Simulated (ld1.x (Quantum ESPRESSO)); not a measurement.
# Phosphorus: generating and testing a PAW potential

Aim: build the potential from the settings below, then test how well it stands in for the atom: other configurations, scattering, ghost states and the plane-wave cutoff that it needs.

Method: ld1.x (Quantum ESPRESSO) 7.5, PBE, scalar-relativistic.

## 1. The atom and the settings

Typed settings, in words:

| Quantity | Value |
| --- | --- |
| element | phosphorus (P, Z = 15) |
| type | PAW |
| frozen core | [Ne] |
| valence charge | 5 |
| reference configuration | 3s2 3p3 |
| partial waves | 3s (bound): rcut 1.55, rcutus 1.65 bohr; 3s channel at -0.35 Ry: rcut 1.55, rcutus 1.65 bohr; 3p (bound): rcut 0.90, rcutus 1.20 bohr; 3p channel at 0.3 Ry: rcut 0.90, rcutus 1.20 bohr; 3d channel at 0.2 Ry: rcut 1.05, rcutus 1.45 bohr; 3d channel at 2.15 Ry: rcut 1.05, rcutus 1.45 bohr |
| local potential | all-electron potential smoothed inside 1.00 bohr (lloc = -2) |
| core correction | Bessel-smoothed model core, default radius (core density twice the valence density) |
| augmentation charge | PSQ, inside the norm-conserving radii |

The nodes and maxima of the atom's own shells, from an earlier all-electron run, set the scale for the radii.

All-electron outer shells of the reference configuration (PBE, scalar-relativistic, ld1.x):

```tsv
shell	level (eV)	outermost node (bohr)	outermost maximum (bohr)
2s	-173.99	0.14	0.42
2p	-124.49	–	0.36
3s	-13.97	0.65	1.58
3p	-5.51	0.64	1.83
```

## 2. The generation run

P.in

```
 &input
   title='P', zed=15., rel=1, dft='PBE', iswitch=3,
   config='[Ne] 3s2 3p3 3d-2',
   nld=3, rlderiv=1.80, eminld=-3.0, emaxld=5.0, deld=0.02
 /
 &inputp
   pseudotype=3, lpaw=.true., tm=.true., lloc=-2, rcloc=1.00,
   nlcc=.true., new_core_ps=.true.,
   which_augfun='PSQ', rmatch_augfun_nc=.true.,
   file_pseudopw='P.UPF', file_wfcaegen='ae.wfc', file_wfcncgen='nc.wfc', file_beta='beta', file_chi='chi', file_wfcusgen='us.wfc'
 /
6
3S  1  0   2.00   0.00  1.55  1.65  0.0
3S  1  0   0.00  -0.35  1.55  1.65  0.0
3P  2  1   3.00   0.00  0.90  1.20  0.0
3P  2  1   0.00   0.30  0.90  1.20  0.0
3D  3  2  -2.00   0.20  1.05  1.45  0.0
3D  3  2  -2.00   2.15  1.05  1.45  0.0
 &test
   configts(1)='3s2 3p3'
 /
```

On the command line:

```console
$ ld1.x < P.in > P.out
```

The output, P.out (without the banner and most projector matrices):

```text
     Program LD1 v.7.5
     --------------------------- All-electron run ----------------------------

     P
     scalar relativistic calculation

     atomic number is 15.00
     dft =PBE   lsd =0 sic =0 latt =0  beta=0.20 tr2=1.0E-14
     Exchange-correlation= PBE
                           (   1   4   3   4   0   0   0)
     mesh =1147 r(mesh) = 101.18493 a.u. xmin = -7.00 dx = 0.01250
     1 Ry =  13.60569312 eV, c = 137.03599908

     n l     nl                  e(Ry)          e(Ha)          e(eV)
     1 0     1S 1( 2.00)      -153.1838       -76.5919     -2084.1715
     2 0     2S 1( 2.00)       -12.7881        -6.3941      -173.9915
     2 1     2P 1( 6.00)        -9.1501        -4.5751      -124.4937
     3 0     3S 1( 2.00)        -1.0267        -0.5134       -13.9693
     3 1     3P 1( 3.00)        -0.4047        -0.2024        -5.5068

     final scf error:  5.1E-15 reached in  24 iterations

     Etot =    -683.805637 Ry,    -341.902819 Ha,   -9303.649656 eV

     Ekin =     685.944791 Ry,     342.972395 Ha,    9332.754320 eV
     Encl =   -1630.856241 Ry,    -815.428120 Ha,  -22188.929539 eV
     Eh   =     307.091979 Ry,     153.545990 Ha,    4178.199232 eV
     Exc  =     -45.986166 Ry,     -22.993083 Ha,    -625.673668 eV

     normalization and overlap integrals

     s(1S/1S) =  1.000000  <r> =   0.1036  <r2> =    0.0144  r(max) =   0.0675
     s(2S/2S) =  1.000000  <r> =   0.5197  <r2> =    0.3221  r(max) =   0.4187
     s(2P/2P) =  1.000000  <r> =   0.4853  <r2> =    0.2957  r(max) =   0.3559
     s(3S/3S) =  1.000000  <r> =   1.8959  <r2> =    4.1855  r(max) =   1.5753
     s(3P/3P) =  1.000000  <r> =   2.3728  <r2> =    6.7870  r(max) =   1.8302

     ------------------------ End of All-electron run ------------------------

     --------------------- Generating PAW atomic setup --------------------

      Generating local potential from pseudized AE potential:
      Matching radius rcloc =   1.0000
      Enforcing V''(0)=0 (lloc=-2)

      Local pseudo, rcloc= 0.992 Estimated cut-off energy=    30.10 Ry

      Computing core charge for nlcc:

       r > 0.99 : true rho core
      Core charge pseudized with two Bessel functions
      Integrated core pseudo-charge :   4.50
      Wfc-us  3S rcutus= 1.636  Estimated cut-off energy=    16.81 Ry
      Wfc-us  3S rcutus= 1.636  Estimated cut-off energy=    17.96 Ry
      Wfc-us  3P rcutus= 1.212  Estimated cut-off energy=    47.16 Ry
      Wfc-us  3P rcutus= 1.212  Estimated cut-off energy=    47.98 Ry
      Wfc-us  3D rcutus= 1.443  Estimated cut-off energy=    50.81 Ry
      Wfc-us  3D rcutus= 1.443  Estimated cut-off energy=    53.96 Ry

     Required augmentation: PSQ   radius:    1.650000

     Q pseudized with Bessel functions
     Expected ecutrho=     470.4226 due to l1=  2   l2=  2

     Estimated PAW energy =  -55.142185 Ryd

     The PAW screened D coefficients
     1.70615     1.42897     0.00000     0.00000     0.00000     0.00000
     1.42897     1.19761     0.00000     0.00000     0.00000     0.00000
     0.00000     0.00000     0.21734     0.38453     0.00000     0.00000
     0.00000     0.00000     0.38453     0.67584     0.00000     0.00000
     0.00000     0.00000     0.00000     0.00000    -0.07214    -0.08158
     0.00000     0.00000     0.00000     0.00000    -0.08158    -0.07988

     The PAW descreened D coefficients (US)
     1.01698     0.81604     0.00000     0.00000     0.00000     0.00000
     0.81604     0.65619     0.00000     0.00000     0.00000     0.00000
     0.00000     0.00000     0.53273     0.87979     0.00000     0.00000
     0.00000     0.00000     0.87979     1.45173     0.00000     0.00000
     0.00000     0.00000     0.00000     0.00000     0.03044     0.08528
     0.00000     0.00000     0.00000     0.00000     0.08528     0.07907

     ------------------- End of pseudopotential generation -------------------

     [... the all-electron block is printed once more ...]


     Computing logarithmic derivative in   1.79628
     Computing logarithmic derivative in   1.79628
     Computing the partial wave expansion
     R is outside the sphere for l=    0 j= 0.00
     R is outside the sphere for l=    0 j= 0.00
     R is outside the sphere for l=    1 j= 0.00
     R is outside the sphere for l=    1 j= 0.00
     R is outside the sphere for l=    2 j= 0.00
     R is outside the sphere for l=    2 j= 0.00

     ---------------------- Testing the pseudopotential ----------------------

     P
     scalar relativistic calculation

     atomic number is 15.00   valence charge is  5.00
     dft = SLA  PW   PBX  PBC   lsd =0 sic =0 latt =0  beta=0.20 tr2=1.0E-14
     mesh =1147 r(mesh) = 101.18493 xmin = -7.00 dx = 0.01250

     n l     nl             e AE (Ry)        e PS (Ry)    De AE-PS (Ry)
     1 0     3S   1( 2.00)       -1.02672       -1.02674        0.00001
     2 1     3P   1( 3.00)       -0.40475       -0.40474       -0.00000

     eps = 1.4E-17  iter =  4

     Etot =    -683.805637 Ry,    -341.902819 Ha,   -9303.649656 eV
     Etotps =   -55.142174 Ry,     -27.571087 Ha,    -750.247501 eV

     Ekin =      17.106800 Ry,       8.553400 Ha,     232.749864 eV
     Encl =     -36.702646 Ry,     -18.351323 Ha,    -499.364941 eV
     Ehrt =      10.439826 Ry,       5.219913 Ha,     142.041064 eV
     Ecxc =     -45.986153 Ry,     -22.993077 Ha,    -625.673488 eV
     (Ecc =      -8.730571 Ry,      -4.365286 Ha,    -118.785475 eV)

     ---------------------- End of pseudopotential test ----------------------
```

Run time: 1.1 s. Hardware: 1 thread of Neoverse-V2, shared host. (Generation and the later configuration tests together.)

All-electron and pseudo partial waves u(r) = r·R(r), from the program's wave files:

```
r (bohr)    3s AE   3s PS
   0.082   0.1631  0.0561
   0.165  -0.0856  0.1128
   0.248  -0.2908  0.1694
   0.330  -0.3721  0.2252
   0.413  -0.3498  0.2814
   0.495  -0.2597  0.3363
   0.578  -0.1313  0.3910
   0.660   0.0100  0.4439
   0.742   0.1509  0.4951
   0.825   0.2841  0.5448
   0.908   0.4028  0.5917
   0.990   0.5033  0.6347
   1.072   0.5871  0.6737
   1.155   0.6557  0.7085
   1.238   0.7088  0.7380
   1.320   0.7472  0.7614
   1.402   0.7731  0.7786
   1.485   0.7879  0.7894
   1.568   0.7930  0.7932
   1.650   0.7899  0.7899
   1.733   0.7800  0.7800
   1.815   0.7646  0.7646
   1.898   0.7446  0.7446
   1.980   0.7214  0.7214
   2.062   0.6956  0.6956
   2.145   0.6677  0.6677
```

## 3. Transferability test

P.test.in

```
 &input
   title='P', zed=15., rel=1, dft='PBE', iswitch=2,
   config='[Ne] 3s2 3p3 3d-2'
 /
 &test
   file_pseudo='P.UPF', nconf=8,
   configts(1)='3s2 3p3',
   configts(2)='3s2 3p2',
   configts(3)='3s2 3p1',
   configts(4)='3s2 3p0',
   configts(5)='3s2 3p3.3',
   configts(6)='3s1 3p3',
   configts(7)='3s1 3p0',
   configts(8)='3s2 3p2.5'
 /
```

On the command line:

```console
$ ld1.x < P.test.in > P.test.out
```

P.test.out, the pseudopotential blocks:

```text
     ---------------------- Testing the pseudopotential ----------------------

     P
     scalar relativistic calculation

     atomic number is 15.00   valence charge is  5.00
     dft =SLA  PW   PBX  PBC   lsd =0 sic =0 latt =0  beta=0.20 tr2=1.0E-14
     mesh =1147 r(mesh) = 101.18493 xmin = -7.00 dx = 0.01250

     n l     nl             e AE (Ry)        e PS (Ry)    De AE-PS (Ry)
     1 0     3S   1( 2.00)       -1.02672       -1.02674        0.00001
     2 1     3P   1( 3.00)       -0.40475       -0.40474       -0.00000

     eps = 1.4E-17  iter =  4

     Etot =    -683.805637 Ry,    -341.902819 Ha,   -9303.649656 eV
     Etotps =   -55.142174 Ry,     -27.571087 Ha,    -750.247501 eV

     Ekin =      17.106800 Ry,       8.553400 Ha,     232.749864 eV
     Encl =     -36.702646 Ry,     -18.351323 Ha,    -499.364941 eV
     Ehrt =      10.439826 Ry,       5.219913 Ha,     142.041064 eV
     Ecxc =     -45.986153 Ry,     -22.993077 Ha,    -625.673488 eV
     (Ecc =      -8.730571 Ry,      -4.365286 Ha,    -118.785475 eV)

     ---------------------- End of pseudopotential test ----------------------

     ---------------------- Testing the pseudopotential ----------------------

     P
     [...]
     n l     nl             e AE (Ry)        e PS (Ry)    De AE-PS (Ry)
     1 0     3S   1( 2.00)       -1.71157       -1.71181        0.00024
     2 1     3P   1( 2.00)       -1.04479       -1.04494        0.00015

     eps = 1.4E-15  iter =  6

     Etot =    -683.090526 Ry,    -341.545263 Ha,   -9293.920070 eV
     Etotps =   -54.426974 Ry,     -27.213487 Ha,    -740.516712 eV
     dEtot_ae =       0.715111 Ry
     dEtot_ps =       0.715200 Ry,   Delta E=      -0.000088 Ry

     [...]
     ---------------------- End of pseudopotential test ----------------------

     ---------------------- Testing the pseudopotential ----------------------

     P
     [...]
     n l     nl             e AE (Ry)        e PS (Ry)    De AE-PS (Ry)
     1 0     3S   1( 2.00)       -2.49572       -2.49694        0.00122
     2 1     3P   1( 1.00)       -1.78418       -1.78513        0.00095

     eps = 1.1E-15  iter = 11

     Etot =    -681.683247 Ry,    -340.841624 Ha,   -9274.773072 eV
     Etotps =   -53.019152 Ry,     -26.509576 Ha,    -721.362319 eV
     dEtot_ae =       2.122390 Ry
     dEtot_ps =       2.123022 Ry,   Delta E=      -0.000632 Ry

     [...]
     ---------------------- End of pseudopotential test ----------------------

     ---------------------- Testing the pseudopotential ----------------------

     P
     [...]
     n l     nl             e AE (Ry)        e PS (Ry)    De AE-PS (Ry)
     1 0     3S   1( 2.00)       -3.35247       -3.35632        0.00385
     2 1     3P   1( 0.00)       -2.59815       -2.60143        0.00328

     eps = 3.6E-15  iter =  7

     Etot =    -679.497469 Ry,    -339.748735 Ha,   -9245.034047 eV
     Etotps =   -50.831323 Ry,     -25.415661 Ha,    -691.595378 eV
     dEtot_ae =       4.308168 Ry
     dEtot_ps =       4.310852 Ry,   Delta E=      -0.002684 Ry

     [...]
     ---------------------- End of pseudopotential test ----------------------

     ---------------------- Testing the pseudopotential ----------------------

     P
     [...]
     n l     nl             e AE (Ry)        e PS (Ry)    De AE-PS (Ry)
     1 0     3S   1( 2.00)       -0.84720       -0.84720        0.00000
     2 1     3P   1( 3.30)       -0.23793       -0.23793       -0.00000

     eps = 4.0E-17  iter =  6

     Etot =    -683.901688 Ry,    -341.950844 Ha,   -9304.956491 eV
     Etotps =   -55.238230 Ry,     -27.619115 Ha,    -751.554400 eV
     dEtot_ae =      -0.096051 Ry
     dEtot_ps =      -0.096055 Ry,   Delta E=       0.000005 Ry

     [...]
     ---------------------- End of pseudopotential test ----------------------

     ---------------------- Testing the pseudopotential ----------------------

     P
     [...]
     n l     nl             e AE (Ry)        e PS (Ry)    De AE-PS (Ry)
     1 0     3S   1( 1.00)       -1.76236       -1.76281        0.00045
     2 1     3P   1( 3.00)       -1.08858       -1.08885        0.00027

     eps = 5.8E-15  iter =  7

     Etot =    -682.420191 Ry,    -341.210095 Ha,   -9284.799698 eV
     Etotps =   -53.756495 Ry,     -26.878247 Ha,    -731.394371 eV
     dEtot_ae =       1.385446 Ry
     dEtot_ps =       1.385680 Ry,   Delta E=      -0.000233 Ry

     [...]
     ---------------------- End of pseudopotential test ----------------------

     ---------------------- Testing the pseudopotential ----------------------

     P
     [...]
     n l     nl             e AE (Ry)        e PS (Ry)    De AE-PS (Ry)
     1 0     3S   1( 1.00)       -4.29705       -4.30745        0.01039  !
     2 1     3P   1( 0.00)       -3.50109       -3.51047        0.00938  !

     eps = 7.5E-16  iter =  6

     Etot =    -675.675139 Ry,    -337.837569 Ha,   -9193.028591 eV
     Etotps =   -47.002133 Ry,     -23.501067 Ha,    -639.496598 eV
     dEtot_ae =       8.130498 Ry
     dEtot_ps =       8.140041 Ry,   Delta E=      -0.009543 Ry

     [...]
     ---------------------- End of pseudopotential test ----------------------

     ---------------------- Testing the pseudopotential ----------------------

     P
     [...]
     n l     nl             e AE (Ry)        e PS (Ry)    De AE-PS (Ry)
     1 0     3S   1( 2.00)       -1.35452       -1.35459        0.00007
     2 1     3P   1( 2.50)       -0.71036       -0.71039        0.00003

     eps = 6.8E-17  iter =  6

     Etot =    -683.528192 Ry,    -341.764096 Ha,   -9299.874819 eV
     Etotps =   -54.864706 Ry,     -27.432353 Ha,    -746.472353 eV
     dEtot_ae =       0.277445 Ry
     dEtot_ps =       0.277468 Ry,   Delta E=      -0.000023 Ry

     [...]
     ---------------------- End of pseudopotential test ----------------------
```

The tests as a table, with energies relative to 3s2 3p3.

```csv
valence configuration,charge,ΔE all-electron (eV),error AE − PS (meV)
3s2 3p2,+1,9.730,-1.2
3s2 3p1,+2,28.877,-8.6
3s2 3p0,+3,58.616,-37
3s2 3p3.3,-0.3,-1.307,+0.1
3s1 3p3,+1,18.850,-3.2
3s1 3p0,+4,110.621,-130
3s2 3p2.5,+0.5,3.775,-0.3
```

## 4. Scattering by logarithmic derivatives

Taken from the files of the generation run. The phase is arctan(r·u′/u) with u = r·R, unwrapped, with energies in Ry. A pole is an energy at which the radial function vanishes at the test radius. The pseudo phase is shifted by a multiple of π to meet the all-electron one at the reference energy. Levels narrower than the energy grid can be missing from the poles. The last column is the largest difference on the grid between −1 and +1 Ry.

```tsv
channel	radius (bohr)	reference (Ry)	poles AE	poles PS	window around the reference with phases within 0.05 rad (Ry)	largest difference near zero (rad)
s	1.80	-1.03	2.49	2.48	the whole range	0.000
p	1.80	-0.40	3.55	3.57	the whole range	0.000
d	1.80	0.20	4.19	4.19	the whole range	0.000
```

Phases (rad) along the scan:

```
E (Ry)    s AE    s PS    p AE    p PS
 -3.00   1.024   1.023   1.162   1.163
 -2.52   0.893   0.893   1.106   1.106
 -2.04   0.666   0.666   1.025   1.025
 -1.56   0.251   0.251   0.899   0.899
 -1.08  -0.362  -0.362   0.686   0.686
 -0.60  -0.861  -0.861   0.301   0.301
 -0.12  -1.141  -1.141  -0.285  -0.285
  0.36  -1.299  -1.299  -0.801  -0.801
  0.84  -1.397  -1.398  -1.102  -1.102
  1.32  -1.465  -1.466  -1.273  -1.273
  1.80  -1.516  -1.516  -1.379  -1.379
  2.28  -1.556  -1.556  -1.451  -1.451
  2.76  -1.589  -1.590  -1.505  -1.504
  3.24  -1.619  -1.621  -1.547  -1.546
  3.72  -1.646  -1.649  -1.583  -1.581
  4.20  -1.672  -1.678  -1.614  -1.612
  4.68  -1.699  -1.709  -1.643  -1.640
```

## 5. Plane-wave convergence, by spherical Bessel functions

A separate test, outside the generator: the pseudo-atom's Hamiltonian at the reference potential is diagonalised in spherical Bessel functions j_l(qr) that vanish at 20 bohr, with q² up to the cutoff.

All-electron valence levels (Ry): 3s -1.0267, 3p -0.4047. The lowest levels of each channel (Ry) by cutoff; the last column sums, over occupied levels, occupation times the distance from the level at 400 Ry. A positive value at high cutoff is not a bound level.

| cutoff (Ry) | s #1 | p #1 | p #2 | d #1 | f #1 | Σ f·Δε (mRy) |
| --- | --- | --- | --- | --- | --- | --- |
| 8 | -1.0203 | -0.4099 | 0.0271 | 0.0641 | 0.1143 | 28.2 |
| 12 | -1.0255 | -0.4130 | 0.0269 | 0.0640 | 0.1143 | 27.2 |
| 18 | -1.0265 | -0.4130 | 0.0269 | 0.0638 | 0.1143 | 25.3 |
| 30 | -1.0267 | -0.8130 | -0.3841 | 0.0637 | 0.1143 | 62.3 |
| 35 | -1.0267 | -2.6925 | -0.4038 | 0.0637 | 0.1143 | 3.0 |
| 40 | -1.0267 | -3.5018 | -0.4045 | 0.0636 | 0.1143 | 0.9 |
| 50 | -1.0267 | -4.4776 | -0.4047 | 0.0636 | 0.1143 | 0.3 |
| 400 | -1.0268 | -4.7934 | -0.4048 | 0.0636 | 0.1143 | 0.0 |

The sum stays within 10 mRy from 35 Ry and within 1 mRy from 40 Ry. The sum leaves out empty levels, which can need more. Ghost test: ghost state, bound below the all-electron valence or empty levels of the same l: p at -65.2 eV.

## 6. Results

```
                                                quantity                  value
               cutoffs for 10 and 1 mRy, occupied levels        35 Ry and 40 Ry
                                            bound ghosts         p at -65.22 eV
                            largest test error (AE − PS)  -130 meV, for 3s1 3p0
largest phase difference near zero energy, channels read              0.000 rad
         lowest eigenvalue of the overlap (Bessel basis)              0.423 (s)
               density cutoff estimated by the generator                 470 Ry
```

In words: It has a bound ghost (p), a state that the atom doesn't have, and that rules the file out. By total energies transferability is fair for so large an energy: the largest error is 130 meV on 110.6 eV, for 3s1 3p0. That test lies far up in energy; among those under 40 eV, nearer to bonding, the largest error is 8.6 meV. It counts as soft on the atom at that tolerance, with 35 Ry needed at the looser tolerance. The slowest occupied level is 3p: taken alone it needs 35 Ry to come within 1 mRy, against 15 Ry for 3s. Near zero energy the phases of the channels with partial waves agree within 0.001 rad.
